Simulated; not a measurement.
**Mg + ClK (KMgCl): an exchange reaction of three atoms**

How does the energy of Mg + ClK (the system Mg + ClK) change over two coordinates at once? A grid of runs gives the map.

The runs use an electronic-structure code; RKS PBE0-D4/def2-SVPD.

### Step 1. Reference: Mg by itself

File input.yaml:

```yaml
crystal:
  periodic: [false, false, false]
  atoms:
    - { symbol: Mg, position_ang: [0.0, 0.0, 0.0] }
basis:
  gaussian: { orbitals: def2-SVPD }
hamiltonian:
  xc: pbe0
```

On the command line:

```
$ dft run input.yaml --threads 1 --pin off --max-ram 2560MiB --backend cpu --events-out ev --progress --plain --runs-dir out
```

Log:

```text
Warning: RAYON_NUM_THREADS=1 ignored (pool sized by the plan → 1); use --threads N
Engine: dft, aarch64-unknown-linux-gnu
Functional definition: PBE0
  parameter a = 0.25
  parameter kappa = 0.804
  parameter beta = 0.06672455060314922
  exchange = (1 - a)*pbe_x(kappa = kappa, mu = beta*pi^2/3) + a*exact_x
  correlation = pbe_c(beta = beta)
177 factors; their error is unknown
mean field evaluation 1: about -5439.2168 eV, gradient 3.9e-1 eV
mean field evaluation 2: about -5439.2172 eV, gradient 9.3e-2 eV
mean field evaluation 4: about -5439.2747 eV, gradient 1.1e-3 eV
mean field -5439.27466450 eV, -199.8896570475 hartree, gradient 1.1e-5 eV, S^2 0.000000; 0 other end points of the search recorded, 0 dependent functions left out
reference -5439.27468485 eV, -199.8896577954 hartree; 6, 6 occupied and 15, 15 virtual orbitals, 177 factors
Total energy: -5439.27468485 eV, -199.8896577954 hartree
```

Run time: 0.18 s. Hardware: 1 thread of Arm Neoverse V2, shared host; peak memory 0.062 GiB.

### Step 2. Reference: KCl by itself

File input.yaml:

```yaml
crystal:
  periodic: [false, false, false]
  atoms:
    - { symbol: Cl, position_ang: [0.0, 0.0, 0.0] }
    - { symbol: K, position_ang: [3.05, 0.0, 0.0] }
basis:
  gaussian: { orbitals: def2-SVPD }
hamiltonian:
  xc: pbe0
  dispersion: d4
output:
  forces: true
relax:
  f_tol: 0.003
  max_steps: 120
```

On the command line:

```
$ dft run input.yaml --threads 1 --pin off --max-ram 2560MiB --backend cpu --events-out ev --progress --plain --runs-dir out
```

Log, cut to the lines that bear on the results:

```text
Warning: RAYON_NUM_THREADS=1 ignored (pool sized by the plan → 1); use --threads N
[...]
[... 1 set-up line as earlier in the session ...]
[...]
543 factors; integrals over basis functions are off by at most 2.0e-4 eV
[...]
mean field -28834.83711459 eV, -1059.6607190066 hartree, gradient 5.5e-5 eV, S^2 0.000000; 0 other end points of the search recorded, 0 dependent functions left out
[...]
reference -28834.83714876 eV, -1059.6607202622 hartree; 18, 18 occupied and 36, 36 virtual orbitals, 543 factors
relax step   1: F+E_penalty+E_count = -28834.85552108 eV  Δ(F+E_penalty+E_count) = +0.000e0 eV  max|allowed force component| = 9.637e-1 eV/Å  Δτ_max = 0.0000 Å  (23 SCF iters, accepted)
[...]
relax step   6: F+E_penalty+E_count = -28835.05689101 eV  Δ(F+E_penalty+E_count) = -2.502e-3 eV  max|allowed force component| = 2.333e-2 eV/Å  Δτ_max = 0.0177 Å  (29 SCF iters, accepted)
[...]
relax step   7: F+E_penalty+E_count = -28835.05694429 eV  Δ(F+E_penalty+E_count) = -5.328e-5 eV  max|allowed force component| = 9.078e-4 eV/Å  Δτ_max = 0.0024 Å  (19 SCF iters, accepted)
543 factors; integrals over basis functions are off by at most 2.7e-4 eV
[...]
mean field -28835.03880244 eV, -1059.6681308984 hartree, gradient 8.0e-5 eV, S^2 0.000000; 1 other end points of the search recorded, 0 dependent functions left out
[...]
reference -28835.03883637 eV, -1059.6681321451 hartree; 18, 18 occupied and 36, 36 virtual orbitals, 543 factors
Total energy: -28835.05697821 eV, -1059.6687988457 hartree
Atom 0 at     0.170157    -0.000000    -0.000000 Å, force    -0.000908     0.000000     0.000000 eV/Å
Atom 1 at     2.879843     0.000000     0.000000 Å, force     0.000908     0.000000     0.000000 eV/Å
Dipole moment:     2.208304     0.000000     0.000000 e Å
```

Wall time 11 s (1 thread of Arm Neoverse V2, shared host); peak memory 0.11 GiB.

Step by step: (the energy doesn't fall at every step)

```
step  energy from step 1 (eV)  largest force component (eV/Å)
   1                   0.0000                          0.9637
   2                  -0.1206                          0.7196
   3                  -0.0819                          1.4095
   4                  -0.1906                          0.3073
   5                  -0.1989                          0.1686
   6                  -0.2014                          0.0233
   7                  -0.2014                          0.0009
```

The bond:

```csv
bond,before (Å),after (Å),change (Å)
Cl1–K2,3.050,2.710,-0.340
```

### Step 3. Setting up the map

- distance Mg1–Cl2: 17 values from 1.944 to 4.344 Å
- distance Cl2–K3: 17 values from 2.440 to 4.840 Å

Nothing else is relaxed (the angle Mg1–Cl2–K3 is fixed at 180 degrees). Energies count from Mg far from the relaxed ClK (each part in its own basis). Points are written as (first, second).

Below, 3 of the grid's runs; all are launched alike.

### Step 4. The run at (2.763 Å, 4.647 Å)

File input.yaml:

```yaml
crystal:
  periodic: [false, false, false]
  atoms:
    - { symbol: Mg, position_ang: [-2.763, 0.0, 0.0] }
    - { symbol: Cl, position_ang: [0.0, 0.0, 0.0] }
    - { symbol: K, position_ang: [4.647, 0.0, 0.0] }
basis:
  gaussian: { orbitals: def2-SVPD }
hamiltonian:
  xc: pbe0
  dispersion: d4
output:
  forces: true
```

On the command line:

```
$ dft run input.yaml --threads 1 --pin off --max-ram 2560MiB --backend cpu --events-out ev --progress --plain --runs-dir out
```

Log, cut to the lines that bear on the results:

```text
Warning: RAYON_NUM_THREADS=1 ignored (pool sized by the plan → 1); use --threads N
[...]
[... 1 set-up line as earlier in the session ...]
[...]
659 factors; integrals over basis functions are off by at most 7.1e-4 eV
[...]
mean field -34273.33011486 eV, -1259.5216504237 hartree, gradient 1.8e-5 eV, S^2 0.000000; 0 other end points of the search recorded, 0 dependent functions left out
[...]
reference -34273.33014513 eV, -1259.5216515358 hartree; 24, 24 occupied and 51, 51 virtual orbitals, 659 factors
Total energy: -34273.40568498 eV, -1259.5244275743 hartree
Atom 0 at    -2.763000     0.000000     0.000000 Å, force     0.732107     0.000000     0.000000 eV/Å
Atom 1 at     0.000000     0.000000     0.000000 Å, force    -0.208530    -0.000000    -0.000000 eV/Å
Atom 2 at     4.647000     0.000000     0.000000 Å, force    -0.523577     0.000000     0.000000 eV/Å
Dipole moment:     3.625198     0.000000     0.000000 e Å
```

Wall time 3.8 s (1 thread of Arm Neoverse V2, shared host); peak memory 0.13 GiB.

That is 89 kJ/mol from the zero.

### Step 5. The run at (2.919 Å, 2.712 Å)

File input.yaml:

```yaml
crystal:
  periodic: [false, false, false]
  atoms:
    - { symbol: Mg, position_ang: [-2.919, 0.0, 0.0] }
    - { symbol: Cl, position_ang: [0.0, 0.0, 0.0] }
    - { symbol: K, position_ang: [2.712, 0.0, 0.0] }
basis:
  gaussian: { orbitals: def2-SVPD }
hamiltonian:
  xc: pbe0
  dispersion: d4
output:
  forces: true
```

On the command line:

```
$ dft run input.yaml --threads 1 --pin off --max-ram 2560MiB --backend cpu --events-out ev --progress --plain --runs-dir out
```

Log, cut to the lines that bear on the results:

```text
Warning: RAYON_NUM_THREADS=1 ignored (pool sized by the plan → 1); use --threads N
[...]
[... 1 set-up line as earlier in the session ...]
[...]
659 factors; integrals over basis functions are off by at most 6.6e-4 eV
[...]
mean field -34274.60811738 eV, -1259.5686161498 hartree, gradient 6.5e-5 eV, S^2 0.000000; 0 other end points of the search recorded, 0 dependent functions left out
[...]
reference -34274.60816676 eV, -1259.5686179647 hartree; 24, 24 occupied and 51, 51 virtual orbitals, 659 factors
Total energy: -34274.67492796 eV, -1259.5710713933 hartree
Atom 0 at    -2.919000     0.000000     0.000000 Å, force     0.117205     0.000000     0.000000 eV/Å
Atom 1 at     0.000000     0.000000     0.000000 Å, force    -0.252207    -0.000000    -0.000000 eV/Å
Atom 2 at     2.712000     0.000000     0.000000 Å, force     0.135001     0.000000     0.000000 eV/Å
Dipole moment:     2.959346    -0.000000    -0.000000 e Å
```

Run time: 3.6 s. Hardware: 1 thread of Arm Neoverse V2, shared host; peak memory 0.14 GiB.

That is −33 kJ/mol from the zero.

### Step 6. Grid point (2.763 Å, 2.712 Å)

Changes to input.yaml since step 5:

```diff
@@ -3,3 +3,3 @@
   atoms:
-    - { symbol: Mg, position_ang: [-2.919, 0.0, 0.0] }
+    - { symbol: Mg, position_ang: [-2.763, 0.0, 0.0] }
     - { symbol: Cl, position_ang: [0.0, 0.0, 0.0] }
```

On the command line:

```
$ dft run input.yaml --threads 1 --pin off --max-ram 2560MiB --backend cpu --events-out ev --progress --plain --runs-dir out
```

Log, cut to the lines that bear on the results:

```text
Warning: RAYON_NUM_THREADS=1 ignored (pool sized by the plan → 1); use --threads N
[...]
[... 1 set-up line as earlier in the session ...]
[...]
659 factors; integrals over basis functions are off by at most 6.6e-4 eV
[...]
mean field -34274.62530285 eV, -1259.5692477044 hartree, gradient 5.5e-5 eV, S^2 0.000000; 0 other end points of the search recorded, 0 dependent functions left out
[...]
reference -34274.62534727 eV, -1259.5692493366 hartree; 24, 24 occupied and 51, 51 virtual orbitals, 659 factors
Total energy: -34274.68841850 eV, -1259.5715671617 hartree
Atom 0 at    -2.763000     0.000000     0.000000 Å, force     0.047040    -0.000000     0.000000 eV/Å
Atom 1 at     0.000000     0.000000     0.000000 Å, force    -0.222501     0.000000    -0.000000 eV/Å
Atom 2 at     2.712000     0.000000     0.000000 Å, force     0.175461    -0.000000     0.000000 eV/Å
Dipole moment:     3.006008     0.000000     0.000000 e Å
```

Run time: 3.4 s. Hardware: 1 thread of Arm Neoverse V2, shared host; peak memory 0.14 GiB.

Energy on the map's scale: −34 kJ/mol.

### Step 7. The map

289 points were computed. Energies in kJ/mol, from Mg far from the relaxed ClK (each part in its own basis); the table lists every other line.

| distance Cl2–K3 (Å) ↓, distance Mg1–Cl2 (Å) → | 1.944 | 2.105 | 2.340 | 2.615 | 2.919 | 3.247 | 3.595 | 3.962 | 4.344 |
| --- | --- | --- | --- | --- | --- | --- | --- | --- | --- |
| 4.840 | 177 | 108 | 79 | 88 | 110 | 132 | 149 | 160 | 168 |
| 4.458 | 164 | 95 | 64 | 70 | 89 | 108 | 123 | 133 | 140 |
| 4.091 | 150 | 79 | 45 | 49 | 65 | 81 | 94 | 103 | 110 |
| 3.743 | 135 | 62 | 26 | 26 | 38 | 51 | 62 | 71 | 77 |
| 3.415 | 123 | 48 | 8 | 4 | 12 | 23 | 32 | 40 | 45 |
| 3.111 | 111 | 34 | −10 | −19 | −14 | −6 | 3 | 9 | 14 |
| 2.836 | 106 | 26 | −21 | −34 | −32 | −25 | −18 | −11 | −7 |
| 2.601 | 119 | 37 | −13 | −28 | −28 | −23 | −16 | −11 | −6 |
| 2.440 | 149 | 66 | 14 | −3 | −4 | 0 | 6 | 12 | 16 |

On the same grid, largest force on an atom (eV/Å):

```tsv
distance Cl2–K3 (Å) ↓, distance Mg1–Cl2 (Å) →	1.944	2.105	2.340	2.615	2.919	3.247	3.595	3.962	4.344
4.840	6.8	3.1	0.6	0.7	0.7	0.6	0.6	0.7	0.7
4.458	6.9	3.2	0.8	0.6	0.7	0.7	0.8	0.8	0.8
4.091	7.1	3.4	1.0	0.7	0.8	0.8	0.9	0.9	0.9
3.743	7.1	3.5	1.1	0.7	0.8	0.9	1.0	1.0	1.0
3.415	7.3	3.7	1.3	0.7	0.9	1.0	1.0	1.0	1.0
3.111	7.4	3.8	1.5	0.7	0.9	0.9	1.0	1.0	1.0
2.836	7.2	3.5	1.2	0.3	0.4	0.4	0.5	0.5	0.5
2.601	7.3	3.6	1.2	0.9	0.9	1.0	0.9	0.9	0.8
2.440	7.4	3.7	2.6	2.5	2.5	2.6	2.5	2.5	2.4
```

On the same grid, dipole moment (D):

```tsv
distance Cl2–K3 (Å) ↓, distance Mg1–Cl2 (Å) →	1.944	2.105	2.340	2.615	2.919	3.247	3.595	3.962	4.344
4.840	12.2	13.2	14.7	16.5	18.5	20.6	22.4	23.3	23.2
4.458	12.1	13.1	14.5	16.3	18.3	20.2	21.5	21.6	21.3
4.091	12.1	13.0	14.5	16.2	18.0	19.5	20.0	19.7	19.3
3.743	12.1	13.0	14.4	16.1	17.6	18.4	18.3	17.9	17.4
3.415	12.2	13.1	14.4	15.9	16.9	17.0	16.6	16.1	15.7
3.111	12.4	13.2	14.4	15.5	15.9	15.5	15.0	14.4	14.0
2.836	12.5	13.2	14.2	14.9	14.8	14.2	13.5	13.0	12.6
2.601	12.5	13.1	13.9	14.1	13.7	13.0	12.3	11.8	11.4
2.440	12.4	13.0	13.5	13.6	13.0	12.2	11.6	11.0	10.6
```

### Step 8. Summary of results

| quantity | value |
| --- | --- |
| lowest point | (2.763 Å, 2.712 Å), −34 kJ/mol |
| highest computed point | (1.944 Å, 4.840 Å), 211 kJ/mol above the lowest |
| largest force on an atom (eV/Å) | 0.1 at (4.344 Å, 2.712 Å) to 7.4 at (1.944 Å, 2.440 Å); 0.2 at the lowest point |
| dipole moment (D) | 10.6 at (4.344 Å, 2.440 Å) to 23.3 at (4.151 Å, 4.840 Å); 14.4 at the lowest point |
| time for the whole task | 22 min on 1 thread, shared host |

**Reading.** The lowest computed point is at (2.763 Å, 2.712 Å), −34 kJ/mol from Mg far from the relaxed ClK (each part in its own basis). No other kind of well shows on this grid. The highest computed point, (1.944 Å, 4.840 Å), lies 211 kJ/mol above the lowest. Round the minimum the valley is somewhat tilted: raising distance Mg1–Cl2 shifts the best value of distance Cl2–K3 downwards (coupling k₁₂/√(k₁₁k₂₂) about 0.2). The reference is spin-restricted, so regions with a bond pulled apart lie too high.
